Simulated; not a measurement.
# C2HClN2Se: harmonic frequencies at the relaxed geometry from a Python script

Wanted for C2HClN2Se: harmonic frequencies at the relaxed geometry. SMILES: Clc1cn[se]n1.

Computed with an electronic-structure code through its Python package. Level of theory: Hartree-Fock/def2-SVP.

## 1. The structure

Bond lengths: Cl1–C2 1.753 Å, C2–C3 1.381 Å, C3–N4 1.345 Å, N4–Se5 1.929 Å, C2–N6 1.345 Å, Se5–N6 1.933 Å, C3–H7 1.082 Å. Angles: Cl1–C2–C3 120.4°, Cl1–C2–N6 119.8°, C3–C2–N6 119.8°, C2–C3–N4 119.8°, C2–C3–H7 120.5°, N4–C3–H7 119.7°, C3–N4–Se5 105.5°, N4–Se5–N6 89.5°, C2–N6–Se5 105.4°.

The script holds or builds the structure itself.

## 2. The script

c2hcln2se_freq.py

```python
"""Vibrations of C2HClN2Se."""

import dft as az
from ase import Atoms
from ase.thermochemistry import IdealGasThermo
import numpy as np


def main() -> None:
    atoms = Atoms(["Cl", "C", "C", "N", "Se", "N", "H"], positions=[
        (2.2873, -0.644, 0.3833),
        (0.5622, -0.4414, 0.1499),
        (0.039, 0.8003, -0.153),
        (-1.2867, 0.9429, -0.3298),
        (-2.033, -0.8167, -0.0676),
        (-0.2569, -1.5019, 0.2665),
        (0.6882, 1.6608, -0.2493),
    ])
    c2hcln2se = az.Crystal.molecule_from_ase(atoms)

    calc = (
        c2hcln2se.calculation()
        .basis(gaussian="def2-SVP")
        .functional("HF")
    )
    symbols = [site.symbol for site in c2hcln2se.cartesian_sites]
    start = np.array([site.position_ang for site in c2hcln2se.cartesian_sites], dtype=float)
    def progress(event):
        if event["event"] == "relax_step":
            row = event["data"]
            print(f"step {row['step']:3d}  E = {row['lagrangian_ev']:.6f} eV  max force {row['allowed_force_max_ev_ang']:.4f} eV/A")


    r = calc.relax(force_tolerance=0.003).session().plan().execute(on_event=progress).report
    end = np.array(r["positions_ang"])

    print("final positions (A) and the move of each atom")
    for symbol, xyz, old in zip(symbols, end, start):
        print(f"{symbol:2s} {xyz[0]:10.5f} {xyz[1]:10.5f} {xyz[2]:10.5f}   {np.linalg.norm(xyz - old):7.4f}")

    # same settings at the minimum
    minimum = az.Crystal.molecule()
    for symbol, xyz in zip(symbols, end):
        minimum = minimum.atom(symbol, xyz.tolist())
    vibrating = minimum.calculation()
    vibrating = vibrating.basis(gaussian="def2-SVP")
    vibrating = vibrating.functional("HF")
    vibrating = vibrating.phonons(temperatures=(100, 500, 100))
    vib = vibrating.run().report["vibrations"]
    sums = vib["harmonic_sums"]
    modes = [m["omega_inv_cm"] for m in sums["modes_at_gamma"] if m["rigid_motion"] == "no"]
    print("frequencies (1/cm):", " ".join(f"{w:.0f}" for w in modes))
    print("imaginary modes:", sum(w < 0 for w in modes), " zero-point energy:", round(sums["zero_point_energy_ev"], 4), "eV")
    # rigid rotor and ideal gas, symmetry number taken as one
    gas = IdealGasThermo(vib_energies=[w / 8065.544 for w in modes if w > 0], geometry="linear" if len(modes) == 3 * len(symbols) - 5 else "nonlinear",
                         atoms=Atoms(symbols, positions=end), symmetrynumber=1, spin=0.0)
    print(f"H(298 K) - E = {gas.get_enthalpy(298.15, verbose=False):.4f} eV")
    print(f"S(298 K, 1 bar) = {96485.33 * gas.get_entropy(298.15, 1e5, verbose=False):.1f} J/(mol K) with symmetry number 1")


if __name__ == "__main__":
    main()
```

## 3. The calls as engine input

The engine receives this input (first run):

```yaml
crystal:
  periodic: [false, false, false]
  atoms:
    - { symbol: Cl, position_ang: [2.2873, -0.644, 0.3833] }
    - { symbol: C, position_ang: [0.5622, -0.4414, 0.1499] }
    - { symbol: C, position_ang: [0.039, 0.8003, -0.153] }
    - { symbol: "N", position_ang: [-1.2867, 0.9429, -0.3298] }
    - { symbol: Se, position_ang: [-2.033, -0.8167, -0.0676] }
    - { symbol: "N", position_ang: [-0.2569, -1.5019, 0.2665] }
    - { symbol: H, position_ang: [0.6882, 1.6608, -0.2493] }
basis:
  gaussian:
    orbitals: def2-SVP
hamiltonian:
  xc: hf
relax:
  f_tol: 0.003
```

## 4. Running it

Command:

```
$ python c2hcln2se_freq.py
```

Log:

```text
step   1  E = -82828.128327 eV  max force 6.8642 eV/A
step   2  E = -82828.960380 eV  max force 2.4467 eV/A
step   3  E = -82829.084896 eV  max force 0.7125 eV/A
step   4  E = -82829.094343 eV  max force 0.1027 eV/A
step   5  E = -82829.094803 eV  max force 0.0617 eV/A
step   6  E = -82829.094892 eV  max force 0.0170 eV/A
step   7  E = -82829.094905 eV  max force 0.0025 eV/A
final positions (A) and the move of each atom
Cl    2.24732   -0.70570    0.39092    0.0739
C     0.55379   -0.49194    0.15889    0.0520
C     0.00943    0.83194   -0.16252    0.0443
N    -1.24878    0.86911   -0.31106    0.0851
Se   -1.91692   -0.78055   -0.06170    0.1217
N    -0.27359   -1.43723    0.25195    0.0684
H     0.62884    1.71436   -0.26649    0.0818
frequencies (1/cm): 219 301 400 483 596 721 742 800 1024 1026 1225 1427 1677 1817 3369
imaginary modes: 0  zero-point energy: 0.981 eV
H(298 K) - E = 1.1391 eV
S(298 K, 1 bar) = 317.9 J/(mol K) with symmetry number 1
```

Wall time 99 s (1 thread of AMD EPYC 9R14 (Zen 4), shared host); peak memory 0.4 GiB.

## 5. Inputs of later runs

The engine's inputs for the other runs:

Run 2, against run 1:

```diff
@@ -4,7 +4,7 @@
-    - { symbol: Cl, position_ang: [2.2873, -0.644, 0.3833] }
-    - { symbol: C, position_ang: [0.5622, -0.4414, 0.1499] }
-    - { symbol: C, position_ang: [0.039, 0.8003, -0.153] }
-    - { symbol: "N", position_ang: [-1.2867, 0.9429, -0.3298] }
-    - { symbol: Se, position_ang: [-2.033, -0.8167, -0.0676] }
-    - { symbol: "N", position_ang: [-0.2569, -1.5019, 0.2665] }
-    - { symbol: H, position_ang: [0.6882, 1.6608, -0.2493] }
+    - { symbol: Cl, position_ang: [2.247323915613361, -0.7056954749153578, 0.3909201396449223] }
+    - { symbol: C, position_ang: [0.5537903364292914, -0.4919396397173501, 0.15889384603050655] }
+    - { symbol: C, position_ang: [0.009432271002837767, 0.831942393333378, -0.16251896434295138] }
+    - { symbol: "N", position_ang: [-1.2487768971257038, 0.8691094898286975, -0.31106005304984885] }
+    - { symbol: Se, position_ang: [-1.9169194891505092, -0.7805461445373565, -0.06169926952312521] }
+    - { symbol: "N", position_ang: [-0.27358897049471603, -1.4372258327366352, 0.2519505191089184] }
+    - { symbol: H, position_ang: [0.628838833725439, 1.714355208744624, -0.26648621786842186] }
@@ -16,2 +16,5 @@
-relax:
-  f_tol: 0.003
+phonons:
+  temperatures:
+    t_min: 100.0
+    t_max: 500.0
+    t_step: 100.0
```

Lines on the test bed's own set-up are left out of the output.

A comment line of the script is reworded here; the code is as run.

## 6. Run by run

One row for each of the 2 runs:

| run | kind of run | energy from run 2 (eV) | SCF cycles in all | CPU time (s) |
| --- | --- | --- | --- | --- |
| 1 | relaxation | 0.0000 | 71 | 20 |
| 2 | phonons | 0.0000 | 271 | 77 |

## 7. Path of the relaxation of run 1

Relaxation path:

```
step  energy from step 1 (eV)  largest force component (eV/Å)
   1                   0.0000                          6.8642
   2                  -0.8321                          2.4467
   3                  -0.9566                          0.7125
   4                  -0.9660                          0.1027
   5                  -0.9665                          0.0617
   6                  -0.9666                          0.0170
   7                  -0.9666                          0.0025
```

Step 1 is the start.

Before: Bond lengths: Cl1–C2 1.753 Å, C2–C3 1.381 Å, C3–N4 1.345 Å, N4–Se5 1.929 Å, C2–N6 1.345 Å, Se5–N6 1.933 Å, C3–H7 1.082 Å. Angles: Cl1–C2–C3 120.4°, Cl1–C2–N6 119.8°, C3–C2–N6 119.8°, C2–C3–N4 119.8°, C2–C3–H7 120.5°, N4–C3–H7 119.7°, C3–N4–Se5 105.5°, N4–Se5–N6 89.5°, C2–N6–Se5 105.4°.

After: Bond lengths: Cl1–C2 1.723 Å, C2–C3 1.467 Å, C3–N4 1.267 Å, N4–Se5 1.797 Å, C2–N6 1.260 Å, Se5–N6 1.797 Å, C3–H7 1.083 Å. Angles: Cl1–C2–C3 120.4°, Cl1–C2–N6 122.9°, C3–C2–N6 116.7°, C2–C3–N4 114.9°, C2–C3–H7 123.0°, N4–C3–H7 122.2°, C3–N4–Se5 109.0°, N4–Se5–N6 91.1°, C2–N6–Se5 108.3°.

## 8. Vibrations

Frequencies (cm⁻¹; negative: imaginary): 219, 301, 400, 483, 596, 721, 742, 800, 1024, 1026, 1225, 1427, 1677, 1817, 3369.

## 9. Outcome

```
                             quantity        value
                        runs compared            2
     moves of the relaxation of run 1            6
               energy gained in run 1     0.967 eV
last largest force component of run 1  0.0025 eV/Å
                    highest frequency    3369 cm⁻¹
                      imaginary modes            0
                    zero-point energy     0.981 eV
```

What this shows: Run 1: After 6 moves the largest shift is 0.122 Å, of atom 5 (Se). All frequencies are real, so the geometry is a minimum. The values are harmonic; measured fundamentals also hold anharmonic shifts, mostly downward for stretches. The frequencies are harmonic and unscaled, in a modest basis. The entropy takes a symmetry number of 1; a symmetric molecule's is lower by R ln(sigma).
